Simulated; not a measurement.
# BeH2: properties of a relaxed candidate, part 3 of 3

Aim: for this structure of BeH2, get the carriers' masses and see how the gap depends on the functional.

DFT PBE, scalar-relativistic, plane waves, PAW. Earlier steps stand in the parts before.

### Step 6. The same geometry with LDA

input.yaml reads:

```yaml
crystal:
  lattice:
    - [4.5135312458, 0.0, 0.0]
    - [0.0, 6.3381122375, 0.0]
    - [0.0, 0.0, 7.0100607904]
  atoms:
    - { symbol: Be, position: [0.75, 0.2855791426, 0.1001078468] }
    - { symbol: Be, position: [0.25, 0.7144208574, 0.8998921532] }
    - { symbol: Be, position: [0.25, 0.2855791426, 0.8998921532] }
    - { symbol: Be, position: [0.75, 0.7144208574, 0.1001078468] }
    - { symbol: Be, position: [0.25, 0.0, 0.6195341517] }
    - { symbol: Be, position: [0.75, 0.0, 0.3804658483] }
    - { symbol: H, position: [0.0, 0.2075800361, 0.0] }
    - { symbol: H, position: [0.5, 0.2075800361, 0.0] }
    - { symbol: H, position: [0.75, 0.5, 0.1551284915] }
    - { symbol: H, position: [0.75, 0.1979845463, 0.2863825519] }
    - { symbol: H, position: [0.25, 0.5, 0.8448715085] }
    - { symbol: H, position: [0.5, 0.7924199639, 0.0] }
    - { symbol: H, position: [0.0, 0.7924199639, 0.0] }
    - { symbol: H, position: [0.25, 0.8020154537, 0.7136174481] }
    - { symbol: H, position: [0.25, 0.1979845463, 0.7136174481] }
    - { symbol: H, position: [0.75, 0.8020154537, 0.2863825519] }
    - { symbol: H, position: [0.5, 0.0, 0.5] }
    - { symbol: H, position: [0.0, 0.0, 0.5] }
basis:
  ecutwfc: 420
kpoints:
  mp_grid: { grid: [6, 4, 4] }
  band_path:
    path:
      - [[0.0, 0.0, 0.0], [0.5, 0.0, 0.0], [0.5, 0.5, 0.0], [0.0, 0.5, 0.0], [0.0, 0.0, 0.0], [0.0, 0.0, 0.5], [0.5, 0.0, 0.5], [0.5, 0.5, 0.5], [0.0, 0.5, 0.5], [0.0, 0.0, 0.5]]
      - [[0.5, 0.0, 0.0], [0.5, 0.0, 0.5]]
      - [[0.0, 0.5, 0.0], [0.0, 0.5, 0.5]]
      - [[0.5, 0.5, 0.0], [0.5, 0.5, 0.5]]
    npoints: 10
hamiltonian:
  xc: lda
scf:
  occupations: { method: gaussian, width: 0.02 }
  n_extra_bands: 45
output:
  forces: true
  stress: true
  eigenvalues: true
  populations: true
  dos: { projected: true, de: 0.02, nscf_kmesh: { grid: [9, 6, 6] } }
  bader: false
  write_density: true
  write_potential: true
  elf: true
  volumetric_format: npy
```

On the command line:

```
$ dft run input.yaml --threads 1 --pin off --max-ram 2560MiB --backend cpu --events-out ev --progress --plain --runs-dir out
```

Log:

```text
Warning: RAYON_NUM_THREADS=1 ignored (pool sized by the plan → 1); use --threads N
scf.n_extra_bands = 45 over 12 filled bands (N_el = 24.0): the run solves 57 bands
Engine: dft, x86_64-unknown-linux-gnu
Pseudopotentials: kind: paw
Pseudopotential: Be, paw, valence charge 2, recommended cutoff 420 eV (normal), Be.paw
Pseudopotential: H, paw, valence charge 1, recommended cutoff 420 eV (normal), H.paw
Functional definition: SPW92
  exchange = slater_x
  correlation = pw_c
Crystal: 18 atoms, lattice volume = 200.539 Å³
Basis set: ecut = 420 eV, 3933 PW (Γ)
Bands: 57, of which v1, the nominal top of the filled ones, is band 12 counted from 1 (11 counted from 0)
Symmetry: 8 space group operations
Space group: Pmma (ITA 51), of the structure as read, at distance tolerance 5.9e-5 Å
k-points: 36 of 96
Non-local potential: Be, projectors of the file, l = 0: 2, l = 1: 2, l = 2: 1
Non-local potential: H, projectors of the file, l = 0: 2, l = 1: 1
PAW form: soft (Blöchl's): semilocal exchange-correlation on the pseudo side does not see the compensation charge
PAW frozen core: Be, regenerated for the run's functional, and the local potential with it (the file was generated under x = pbe(κ = 0.804, μ = 0.2195149727645171), c = pbe(β = 0.06672455060314922))
PAW one-centre angular grid: Be, 110 points (default); XC on 64 Gauss nodes
PAW one-centre angular grid: H, 110 points (default); XC on 64 Gauss nodes
Initial density: superposition of atomic densities (neutral atoms: chi_scale 0, normalization atom), corrected by the library's trained network
Initial wavefunctions: pseudopotential atomic-orbital guess
Functional: x = slater, c = lda
SCF iter   1: F=—  HF=-716.421482 eV  |F-HF|=—  |Δ(HF+E_count)|=         —  Δρ=9.53e-3  dr2=1.76e-1  ethr=1.77e-3  ⟨swp⟩=6.4  Hψ=10543  notcnv=0  defer=389
preconditioner: auto → Resta (q_TF=auto, 1.915 Å⁻¹)  ε∞=1.7  [insulator: Δε(μ)=5.453 eV  Ē_g=15.727 eV  σ=0.020 eV  W_gap=1.00  n_scr=20 (ndim 8)  ℏωp=12.8 eV  f_vac=0.182  D(μ)=0.00/eV (n_scr^D=0)  ε∞_Penn≈1.7  vacuum switching on, ρ_ref=1.8e-2 e/Å³]
SCF iter   2: F=—  HF=-716.380615 eV  |F-HF|=—  |Δ(HF+E_count)|=   4.09e-2  Δρ=4.02e-3  dr2=3.56e-2  ethr=7.34e-4  ⟨swp⟩=2.0  Hψ=2604  notcnv=0  defer=1274
SCF iter   3: F=—  HF=-716.376097 eV  |F-HF|=—  |Δ(HF+E_count)|=   4.52e-3  Δρ=4.05e-4  dr2=4.91e-4  ethr=1.48e-4  ⟨swp⟩=2.9  Hψ=1356  notcnv=0  defer=1364
SCF iter   4: F=—  HF=-716.376177 eV  |F-HF|=—  |Δ(HF+E_count)|=   8.03e-5  Δρ=1.57e-4  dr2=4.80e-5  ethr=2.05e-6  ⟨swp⟩=2.4  Hψ=1026  notcnv=0  defer=1364
SCF iter   5: F=—  HF=-716.376213 eV  |F-HF|=—  |Δ(HF+E_count)|=   3.60e-5  Δρ=9.36e-6  dr2=2.03e-7  ethr=2.00e-7  ⟨swp⟩=1.1  Hψ=1930  notcnv=0  defer=1364
SCF iter   6: F=-716.376213 eV  HF=-716.376213 eV  |F-HF|=6.44e-9  |Δ(HF+E_count)|=   1.58e-7  Δρ=2.10e-6  dr2=6.13e-9  ethr=4.17e-10  ⟨swp⟩=17.2  Hψ=15244  notcnv=0
SCF 1 converged in 6 iterations: F = -716.376213 eV  dr2 = 6.13e-9
NSCF: frozen V_eff on 124 k-points
NSCF: frozen V_eff on 80 k-points
SCF converged after 6 iterations
Free energy (F): -716.376213 eV
Harris-Foulkes:  -716.376213 eV  (|F-HF|=6.44e-9)
Internal energy: -716.376213 eV  (E = F + TS)
E sigma→0 (E₀):  -716.376213 eV
Fermi energy:    -0.867087 eV
--- Per-component energies (eV) ---
  E_band       = -133.203455
  E_kinetic    = 280.193682
  E_local      = -476.915586  (includes V_loc(G=0)·N_el)
  E_nonlocal   = 47.760607
  E_hartree    = 144.151691
  E_xc         = -217.357281
  E_vxc        = -255.219055  (∫ρ·V_xc dr)
  E_paw        = -336.927695  (= ΣΔE_a)
  E_vpaw       = -17.310518  (= ΣTr[D̂ρ^β])
  E_aug_tail   = -0.015438  (compensation charges beyond the density's cutoff)
  E_ewald      = -157.447917
  E_core_change = 0.181723  (= ΣΔE_core)
  E_smearing   = -0.000000  (= −TS)
  E_closure    = 0.000000  (closes the sum)
  Σ components = -716.376213   (vs F -716.376213, Δ=0.00e0)
--- Forces (eV/Å), atoms counted from 1 ---
  atom   1  Be     0.00000000     0.02277983    -0.05153039
  atom   2  Be     0.00000000    -0.02277983     0.05153039
  atom   3  Be     0.00000000     0.02277983     0.05153039
  atom   4  Be     0.00000000    -0.02277983    -0.05153039
  atom   5  Be     0.00000000     0.00000000     0.08210310
  atom   6  Be     0.00000000    -0.00000000    -0.08210310
  atom   7  H      0.00000000    -0.05382555    -0.00000000
  atom   8  H      0.00000000    -0.05382555    -0.00000000
  atom   9  H      0.00000000     0.00000000     0.03200861
  atom  10  H      0.00000000     0.01582708     0.00541214
  atom  11  H      0.00000000    -0.00000000    -0.03200861
  atom  12  H      0.00000000     0.05382555     0.00000000
  atom  13  H      0.00000000     0.05382555     0.00000000
  atom  14  H      0.00000000    -0.01582708    -0.00541214
  atom  15  H      0.00000000     0.01582708    -0.00541214
  atom  16  H      0.00000000    -0.01582708     0.00541214
  atom  17  H      0.00000000     0.00000000     0.00000000
  atom  18  H     -0.00000000     0.00000000     0.00000000
  max |Σ_I F_I| component: 1.13e-17 eV/Å
--- Stress (GPa, compression-positive) ---
       -1.391785       0.000000       0.000000
        0.000000      -1.442717      -0.000000
        0.000000      -0.000000      -1.343345
  P = ⅓ Tr σ = -1.3926 GPa (-13.926 kbar)
--- Band table (eV; the first three rows and the last of 36) ---
  k-point 0: bands = ["-9.1197", "-7.3240", "-7.0591", "-6.9076", "-5.4835", "-5.0171", "-4.6750", "-4.4884", "-4.4245", "-3.8367", "-3.7760", "-3.7639", "2.0738", "3.0138", "3.2606", "3.6318", "4.1876", "4.2308", "4.2767", "4.5568", "4.6024", "5.0700", "5.6858", "5.9064", "6.2941", "6.3979", "6.7371", "7.5153", "8.1146", "8.6261", "8.6324", "8.8460", "9.0193", "9.5584", "10.5240", "10.6952", "11.4498", "11.8170", "12.1031", "12.4441", "12.5626", "12.6256", "12.7396", "13.0272", "14.0559", "14.3305", "14.4405", "14.4482", "14.9178", "15.0816", "15.2567", "15.3609", "16.6428", "17.3525", "17.4993", "17.8721", "17.9716"]
  k-point 1: bands = ["-9.0374", "-7.8123", "-7.0320", "-6.3160", "-5.4862", "-5.2232", "-4.7463", "-4.6417", "-4.2158", "-3.8163", "-3.7753", "-3.7673", "1.9702", "3.0945", "3.5611", "3.7116", "3.9167", "4.0470", "4.3311", "4.5311", "4.9426", "5.4928", "5.7776", "5.7943", "5.8411", "6.0474", "6.5958", "7.3869", "7.4080", "8.6770", "9.1834", "9.3976", "9.5597", "9.5712", "10.1467", "10.6883", "10.9503", "11.4485", "11.7312", "12.0589", "12.2921", "13.3530", "13.5215", "13.6888", "13.8861", "14.1574", "14.2016", "14.3724", "14.8731", "15.2000", "15.4526", "16.5048", "17.0328", "17.6351", "17.7607", "17.8126", "17.8723"]
  k-point 2: bands = ["-8.9221", "-8.1229", "-7.0028", "-5.7228", "-5.6081", "-5.3720", "-5.0716", "-4.6043", "-4.0663", "-3.8729", "-3.7748", "-3.7242", "1.8764", "3.2794", "3.4380", "3.8202", "4.2162", "4.2544", "4.3508", "4.5393", "4.5831", "5.2579", "5.5902", "5.6683", "5.8197", "6.7049", "6.8102", "6.8537", "6.9978", "8.2110", "9.2475", "9.3283", "9.8317", "10.2435", "10.3606", "10.6647", "11.2072", "11.5174", "11.5951", "11.6917", "12.0183", "12.0509", "13.7195", "13.9477", "13.9720", "14.2933", "14.5268", "14.9639", "15.4949", "15.7652", "16.2057", "16.4195", "16.5427", "17.1942", "17.2356", "17.9970", "18.1984"]
  k-point 35: bands = ["-7.3847", "-7.3847", "-7.3587", "-7.3587", "-6.0729", "-6.0729", "-4.7848", "-4.7848", "-4.0213", "-4.0213", "-3.9527", "-3.9527", "3.1268", "3.1268", "3.1361", "3.1361", "3.1444", "3.1444", "4.2315", "4.2315", "6.1320", "6.1320", "6.4530", "6.4530", "7.2357", "7.2357", "7.8652", "7.8652", "8.6206", "8.6206", "8.7312", "8.7312", "8.9225", "8.9225", "10.0027", "10.0027", "10.8297", "10.8297", "12.0240", "12.0240", "12.8213", "12.8213", "13.7196", "13.7196", "14.7094", "14.7094", "14.9142", "14.9142", "15.2556", "15.2556", "16.7691", "16.7691", "17.3109", "17.3109", "17.4665", "17.4665", "17.6806"]
--- Löwdin populations: 18 sites ---
  site symbol       q [e]
     0     Be      0.5190
     1     Be      0.5190
     2     Be      0.5190
     3     Be      0.5190
     4     Be      0.4996
     5     Be      0.4996
     6      H      1.6291
     7      H      1.6291
     8      H      1.6302
     9      H      1.6310
    10      H      1.6302
    11      H      1.6291
    12      H      1.6291
    13      H      1.6310
    14      H      1.6310
    15      H      1.6310
    16      H      1.6980
    17      H      1.6980
  spilling = 0.051168 (of n_electrons = 24.000000)
```

Run time: 61 s. Hardware: 1 thread of Intel Xeon Platinum 8488C (Sapphire Rapids), shared host; peak memory 0.95 GiB.

By site:

```
atom  Löwdin electrons
 Be1              0.52
 Be2              0.52
 Be3              0.52
 Be4              0.52
 Be5              0.50
 Be6              0.50
  H7              1.63
  H8              1.63
  H9              1.63
 H10              1.63
 H11              1.63
 H12              1.63
 H13              1.63
 H14              1.63
 H15              1.63
 H16              1.63
 H17              1.70
 H18              1.70
```

The Löwdin counts miss 1.23 of the 24 electrons, which the atomic orbitals do not span, so they are no charges.

bands.tsv at the labelled points (eV, zero at the valence-band top; the bands nearest the gap):

```tsv
point	band 9	band 10	band 11	band 12	band 13	band 14	band 15	band 16
Γ	-0.81	-0.23	-0.17	-0.15	5.68	6.62	6.87	7.24
X	-0.71	-0.71	-0.65	-0.65	6.27	6.27	7.05	7.05
S	-0.68	-0.68	-0.42	-0.42	6.03	6.03	6.70	6.70
Y	-0.58	-0.10	-0.03	0.00	5.70	6.39	6.47	6.66
Γ	-0.81	-0.23	-0.17	-0.15	5.68	6.62	6.87	7.24
Z	-0.46	-0.26	-0.17	-0.11	5.49	6.89	7.05	7.43
U	-0.76	-0.76	-0.48	-0.48	5.86	5.86	7.74	7.74
R	-0.41	-0.41	-0.34	-0.34	6.74	6.74	6.75	6.75
T	-0.65	-0.58	-0.26	-0.26	5.68	6.30	6.40	7.02
Z	-0.46	-0.26	-0.17	-0.11	5.49	6.89	7.05	7.43
X	-0.71	-0.71	-0.65	-0.65	6.27	6.27	7.05	7.05
U	-0.76	-0.76	-0.48	-0.48	5.86	5.86	7.74	7.74
Y	-0.58	-0.10	-0.03	0.00	5.70	6.39	6.47	6.66
T	-0.65	-0.58	-0.26	-0.26	5.68	6.30	6.40	7.02
S	-0.68	-0.68	-0.42	-0.42	6.03	6.03	6.70	6.70
R	-0.41	-0.41	-0.34	-0.34	6.74	6.74	6.75	6.75
```

Highest filled and lowest empty level along the path:

```
distance (1/Å)  highest filled (eV)  lowest empty (eV)
          0.00                -0.15               5.68
          0.28                -0.34               6.43
          0.56                -0.59               6.26
          0.80                -0.63               6.21
          0.99                -0.53               6.02
          1.19                -0.42               6.03
          1.47                -0.13               6.10
          1.75                 0.00               5.74
          1.99                -0.04               5.82
          2.19                -0.11               5.80
          2.38                -0.15               5.68
          2.56                -0.17               5.61
          2.74                -0.12               5.50
          2.97                -0.14               5.69
          3.25                -0.32               6.06
          3.53                -0.48               5.86
          3.73                -0.40               6.02
          3.92                -0.34               6.46
          4.16                -0.30               6.44
          4.44                -0.19               5.90
          4.72                -0.26               5.68
          4.92                -0.19               5.79
          5.12                -0.12               5.52
          5.26                -0.65               6.25
          5.44                -0.57               6.00
          5.62                -0.48               5.86
          5.75                -0.02               5.69
          5.93                -0.14               5.68
          6.11                -0.26               5.68
          6.25                -0.42               6.14
          6.42                -0.41               6.53
```

States per cell in windows of 1 eV, from dos.tsv and pdos.tsv (zero at the valence-band top):

| from | to | total | Be 2s | H 1s |
| --- | --- | --- | --- | --- |
| -7 | -6 | 0.00 | 0.00 | 0.00 |
| -6 | -5 | 0.76 | 0.28 | 0.46 |
| -5 | -4 | 2.88 | 0.97 | 1.85 |
| -4 | -3 | 2.88 | 0.82 | 2.00 |
| -3 | -2 | 3.19 | 0.65 | 2.45 |
| -2 | -1 | 5.20 | 0.28 | 4.63 |
| -1 | 0 | 9.10 | 0.08 | 8.30 |
| 0 | 1 | 0.00 | 0.00 | 0.00 |
| 1 | 2 | 0.00 | 0.00 | 0.00 |
| 2 | 3 | 0.00 | 0.00 | 0.00 |
| 3 | 4 | 0.00 | 0.00 | 0.00 |
| 4 | 5 | 0.00 | 0.00 | 0.00 |
| 5 | 6 | 0.75 | 0.09 | 0.04 |
| 6 | 7 | 5.23 | 0.45 | 0.21 |
| 7 | 8 | 6.96 | 0.85 | 0.26 |
| 8 | 9 | 6.14 | 1.03 | 0.23 |
| 9 | 10 | 5.24 | 0.85 | 0.21 |

Density in a lattice plane of the grid's cell (edges 6.34 and 7.01 Å, at 0.250 of the third edge), which holds Be and H.

Ten even steps from '0' (0.00 e/Å³) to '9' (1.78 e/Å³):
```
0000110011111110011000
0000100012343210001000
0001111113696311111100
0011222112343211222110
0113652100111001256311
1124862100000001268421
0122321000000000123221
0011100000000000001110
1100000000000000000001
1100000000000000000001
0000000000000000000000
0000000000000000000000
0000000000000000000000
0000000000000000000000
0000000000000000000000
0000000000000000000000
0000000000000000000000
0000000000000000000000
0000000000000000000000
0000011000000000110000
```
Columns run along the first of these edges and rows up along the second, over one cell in 22 and 20 even steps from the bottom left corner. Atoms in the plane (fractional): Be at (0.71, 0.90), Be at (0.29, 0.90), Be at (0.00, 0.62), H at (0.50, 0.84), H at (0.80, 0.71), H at (0.20, 0.71).

ELF in the same plane.

Ten even steps from '0' (0.00) to '9' (1.00):
```
0011100016999610001110
0011100049999940001110
0145531059999950135541
2489997348999843799984
2599999635999536999995
0499999831464138999994
0179999830010038999971
0015788720000027887510
0011223200000002322110
2221000000000000000122
2211000000000000000112
1110000000000000000011
0000000000000000000000
0000000000000000000000
0000000000000000000000
0000000000000000000000
0000000000000000000000
0001111100000001111100
0011222110111011222110
0012222112565211222210
```
Columns run along the first of these edges and rows up along the second, over one cell in 22 and 20 even steps from the bottom left corner. Atoms in the plane (fractional): Be at (0.71, 0.90), Be at (0.29, 0.90), Be at (0.00, 0.62), H at (0.50, 0.84), H at (0.80, 0.71), H at (0.20, 0.71).

Both are smooth fields of the valence electrons: close to the nuclei they are not physical.

Outside the cores ELF peaks at 1.00 at H.

### Step 7. The levels side by side

```
 level  gap (eV)  pressure (GPa)  CPU time  against the first
   PBE      5.81             0.0      54 s                × 1
r2SCAN      6.28            -0.5     2 min              × 2.2
   LDA      5.49            -1.4      57 s              × 1.1
```

All at the geometry relaxed with the first.

### Step 8. Outcome

The summary covers parts 1 to 3.

| quantity | value |
| --- | --- |
| gap over the zone | 5.81 eV, indirect |
| valence top, conduction bottom (fractional k) | (-0.010, -0.500, 0.000), (0.000, 0.000, 0.500) |
| hole masses | 0.64 to 3.81 m0 along the directions sampled, bands without a fitted extremum left out |
| electron masses | 0.36 to 1.62 m0 along the directions sampled |
| gap (r2SCAN) | 6.28 eV, indirect on the path |
| gap (LDA) | 5.49 eV, indirect on the path |

**Reading.** The curvatures give 0.36 to 1.62 m0 for electrons and 0.64 to 3.81 m0 for holes. These cover the sampled directions only, and leave out those where a band is flat or has no extremum. The gap runs from 5.49 eV with LDA to 6.28 eV with r2SCAN. At this fixed cell LDA gives -1.4 GPa, so it would relax to a smaller volume. r2SCAN cost 2.2 times the CPU time of PBE on a shared host.
